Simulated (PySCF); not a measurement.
# CH9BNP: core binding energies at several levels of theory, part 3 of 3

PySCF 2.14.0. Atoms count from 0. Earlier steps stand in the parts before.

## (10) Core-electron binding energies: SCAN, non-relativistic

What the job is given:

```
{"job": {"kind": "xps", "x2c": false}, "charge": 0, "multiplicity": 1}
C      0.180177     1.647034    -0.400165
B      0.262635     0.340712     0.530801
N     -0.930841    -0.686723     0.061294
P      1.910383    -0.773135     0.454864
H     -0.785635     2.181992    -0.325171
H      0.357326     1.431309    -1.470186
H      0.956393     2.368469    -0.099410
H      0.019611     0.537469     1.718081
H     -0.895379    -1.544013     0.616672
H     -0.839236    -0.951707    -0.921915
H     -1.850986    -0.259517     0.183186
H      2.419740    -0.389593    -0.828606
H      2.756687     0.119512     1.173875
```

Level: delta-SCF UKS SCAN, pcX-2 on the ionised atom, pcseg-1 elsewhere, non-relativistic.

Log:

```text
ground state, core basis on atom 0 (C), 136 functions
  cycle   1  E = -464.33418506  |g| = 5.32e-01
  cycle   2  E = -464.27139913  |g| = 7.18e-01
  cycle   3  E = -464.42003596  |g| = 6.77e-02
  cycle   4  E = -464.42138719  |g| = 2.81e-02
  cycle   5  E = -464.42165753  |g| = 6.97e-03
  cycle   6  E = -464.42167013  |g| = 2.73e-03
  cycle   7  E = -464.42166974  |g| = 1.00e-03
  cycle   8  E = -464.42167184  |g| = 2.03e-04
  E(ground) = -464.44907558 Eh
hole in C 1s of atom 0
  cycle   1  E = -453.22996113  |g| = 1.50e+00
  cycle   2  E = -452.66430236  |g| = 1.73e+00
  cycle   3  E = -453.74865011  |g| = 3.15e-01
  cycle   4  E = -453.78489024  |g| = 1.09e-01
  cycle   5  E = -453.79173230  |g| = 3.65e-02
  cycle   6  E = -453.79246981  |g| = 6.14e-03
  cycle   7  E = -453.79248925  |g| = 4.17e-03
  cycle   8  E = -453.79250221  |g| = 1.11e-03
  cycle   9  E = -453.79250516  |g| = 6.33e-04
  cycle  10  E = -453.79250491  |g| = 3.32e-04
  E(ion) = -453.81935011 Eh   <S^2> = 0.7677   hole on atom = 1.000   binding energy = 289.250 eV
ground state, core basis on atom 1 (B), 136 functions
  cycle   1  E = -464.41599453  |g| = 4.16e-02
  cycle   2  E = -464.41576542  |g| = 3.77e-02
  cycle   3  E = -464.41615326  |g| = 1.28e-02
  cycle   4  E = -464.41620410  |g| = 1.91e-03
  cycle   5  E = -464.41620627  |g| = 5.10e-04
  cycle   6  E = -464.41620650  |g| = 8.48e-05
  E(ground) = -464.44553407 Eh
hole in B 1s of atom 1
  cycle   1  E = -456.84885134  |g| = 1.18e+00
  cycle   2  E = -455.80986126  |g| = 1.75e+00
  cycle   3  E = -457.21616388  |g| = 3.08e-01
  cycle   4  E = -457.26533173  |g| = 1.28e-01
  cycle   5  E = -457.27565396  |g| = 3.77e-02
  cycle   6  E = -457.27631081  |g| = 1.32e-02
  cycle   7  E = -457.27639195  |g| = 5.70e-03
  cycle   8  E = -457.27641620  |g| = 2.21e-03
  cycle   9  E = -457.27642026  |g| = 1.25e-03
  cycle  10  E = -457.27642209  |g| = 4.18e-04
  E(ion) = -457.30753297 Eh   <S^2> = 0.7749   hole on atom = 1.000   binding energy = 194.235 eV
ground state, core basis on atom 2 (N), 136 functions
  cycle   1  E = -464.43432245  |g| = 4.55e-02
  cycle   2  E = -464.43429114  |g| = 1.64e-02
  cycle   3  E = -464.43427941  |g| = 1.76e-02
  cycle   4  E = -464.43436476  |g| = 1.53e-03
  cycle   5  E = -464.43436728  |g| = 2.39e-04
  E(ground) = -464.45992101 Eh
hole in N 1s of atom 2
  cycle   1  E = -448.76378640  |g| = 1.85e+00
  cycle   2  E = -446.40943387  |g| = 2.54e+00
  cycle   3  E = -449.22466337  |g| = 5.85e-01
  cycle   4  E = -449.38007966  |g| = 2.82e-01
  cycle   5  E = -449.43740294  |g| = 9.53e-02
  cycle   6  E = -449.44366627  |g| = 3.12e-02
  cycle   7  E = -449.44423869  |g| = 1.09e-02
  cycle   8  E = -449.44431154  |g| = 2.30e-03
  cycle   9  E = -449.44431507  |g| = 1.01e-03
  cycle  10  E = -449.44431632  |g| = 3.24e-04
  E(ion) = -449.47004016 Eh   <S^2> = 0.7652   hole on atom = 1.000   binding energy = 407.895 eV
ground state, core basis on atom 3 (P), 147 functions
  cycle   1  E = -464.45261271  |g| = 4.38e-02
  cycle   2  E = -464.45249312  |g| = 4.29e-02
  cycle   3  E = -464.45288417  |g| = 5.70e-03
  cycle   4  E = -464.45288979  |g| = 2.99e-03
  cycle   5  E = -464.45289328  |g| = 5.18e-04
  cycle   6  E = -464.45289327  |g| = 7.95e-05
  E(ground) = -464.45099482 Eh
hole in P 1s of atom 3
  cycle   1  E = -384.57056196  |g| = 4.68e+00
  cycle   2  E = -384.84681525  |g| = 2.10e+00
  cycle   3  E = -385.38301772  |g| = 7.58e-01
  cycle   4  E = -385.66923600  |g| = 2.64e-01
  cycle   5  E = -385.70738015  |g| = 7.46e-02
  cycle   6  E = -385.70998887  |g| = 2.37e-02
  cycle   7  E = -385.71025644  |g| = 7.36e-03
  cycle   8  E = -385.71028724  |g| = 2.44e-03
  cycle   9  E = -385.71029018  |g| = 6.48e-04
  cycle  10  E = -385.71029049  |g| = 3.10e-04
  E(ion) = -385.70926512 Eh   <S^2> = 0.7521   hole on atom = 1.000   binding energy = 2142.672 eV
hole in P 2p of atom 3
  cycle   1  E = -459.08262867  |g| = 1.38e+00
  cycle   2  E = -459.02580622  |g| = 1.14e+00
  cycle   3  E = -459.43691946  |g| = 2.31e-01
  cycle   4  E = -459.46516874  |g| = 9.67e-02
  cycle   5  E = -459.46978395  |g| = 3.37e-02
  cycle   6  E = -459.47035343  |g| = 9.63e-03
  cycle   7  E = -459.47040287  |g| = 3.87e-03
  cycle   8  E = -459.47041171  |g| = 1.09e-03
  cycle   9  E = -459.47041441  |g| = 7.21e-04
  cycle  10  E = -459.47041342  |g| = 2.48e-04
  E(ion) = -459.48033569 Eh   <S^2> = 0.7537   hole on atom = 1.002   binding energy = 135.259 eV
  2p3/2 = 135.045 eV   2p1/2 = 135.927 eV
```

Wall time 24 s (1 thread of Arm Neoverse V2, shared host); peak memory 0.54 GiB.

The holes in one table. −ε is the ground-state orbital energy:

| hole | stands for | environment | ΔSCF (eV; 2p as the shell's mean) | −ε (eV) | ⟨S²⟩ |
| --- | --- | --- | --- | --- | --- |
| C1s on C0 | C0 | methyl carbon bonded to B | 289.25 | 272.2 | 0.768 |
| B1s on B1 | B1 | boron bonded to C, N, P, H | 194.23 | 179.0 | 0.775 |
| N1s on N2 | N2 | donor nitrogen of a Lewis adduct | 407.90 | 388.3 | 0.765 |
| P1s on P3 | P3 | phosphorus bonded to B, 2 H | 2142.67 | 2085.7 | 0.752 |
| P2p on P3 | P3 | phosphorus bonded to B, 2 H | 135.34 | 124.4 | 0.754 |

With the spin-orbit splitting: P3 2p3/2 135.04, 2p1/2 135.93 eV. The table gives each 2p level as the mean over the whole 2p shell (two parts 2p3/2, one part 2p1/2), which differs a little from the single hole in the log.

## (11) What came out

This closing draws on all 3 parts.

```
                                          quantity                 value
                                       point group                    C1
              rotational constants (main isotopes)  6.83, 3.67, 2.65 GHz
                  C1s binding energies, SCAN/pcX-2          C0 289.35 eV
                  B1s binding energies, SCAN/pcX-2          B1 194.28 eV
                  N1s binding energies, SCAN/pcX-2          N2 408.11 eV
                  P1s binding energies, SCAN/pcX-2         P3 2148.52 eV
                  P2p binding energies, SCAN/pcX-2          P3 135.29 eV
                 C1s binding energies, B3LYP/pcX-2          C0 289.43 eV
                 B1s binding energies, B3LYP/pcX-2          B1 194.51 eV
                 N1s binding energies, B3LYP/pcX-2          N2 408.04 eV
                 P1s binding energies, B3LYP/pcX-2         P3 2146.79 eV
                 P2p binding energies, B3LYP/pcX-2          P3 135.12 eV
                  C1s binding energies, PBE0/pcX-2          C0 288.88 eV
                  B1s binding energies, PBE0/pcX-2          B1 193.89 eV
                  N1s binding energies, PBE0/pcX-2          N2 407.57 eV
                  P1s binding energies, PBE0/pcX-2         P3 2146.07 eV
                  P2p binding energies, PBE0/pcX-2          P3 134.87 eV
                   C1s binding energies, PBE/pcX-2          C0 288.54 eV
                   B1s binding energies, PBE/pcX-2          B1 193.54 eV
                   N1s binding energies, PBE/pcX-2          N2 407.15 eV
                   P1s binding energies, PBE/pcX-2         P3 2144.85 eV
                   P2p binding energies, PBE/pcX-2          P3 134.54 eV
                    C1s binding energies, HF/pcX-2          C0 289.16 eV
                    B1s binding energies, HF/pcX-2          B1 194.09 eV
                    N1s binding energies, HF/pcX-2          N2 407.92 eV
                    P1s binding energies, HF/pcX-2         P3 2149.40 eV
                    P2p binding energies, HF/pcX-2          P3 134.69 eV
                  C1s binding energies, SCAN/pcX-1          C0 289.35 eV
                  B1s binding energies, SCAN/pcX-1          B1 194.26 eV
                  N1s binding energies, SCAN/pcX-1          N2 408.16 eV
                  P1s binding energies, SCAN/pcX-1         P3 2148.53 eV
                  P2p binding energies, SCAN/pcX-1          P3 135.41 eV
              C1s binding energies, SCAN/def2-TZVP          C0 289.75 eV
              B1s binding energies, SCAN/def2-TZVP          B1 194.62 eV
              N1s binding energies, SCAN/def2-TZVP          N2 408.56 eV
              P1s binding energies, SCAN/def2-TZVP         P3 2152.59 eV
              P2p binding energies, SCAN/def2-TZVP          P3 135.64 eV
C1s binding energies, SCAN/pcX-2, non-relativistic          C0 289.25 eV
B1s binding energies, SCAN/pcX-2, non-relativistic          B1 194.23 eV
N1s binding energies, SCAN/pcX-2, non-relativistic          N2 407.90 eV
P1s binding energies, SCAN/pcX-2, non-relativistic         P3 2142.67 eV
P2p binding energies, SCAN/pcX-2, non-relativistic          P3 135.34 eV
```

**Reading.** Single values in the summary come from the first run of each kind that ended normally (SCAN/pcX-2), which need not be the best level. The optimisation took 6 steps and gained 0.233 eV; among the close pairs (by a distance rule), P3–H12 changed most, from 1.343 to 1.425 Å. No frequency check was run at this level, so the end point may be a saddle.
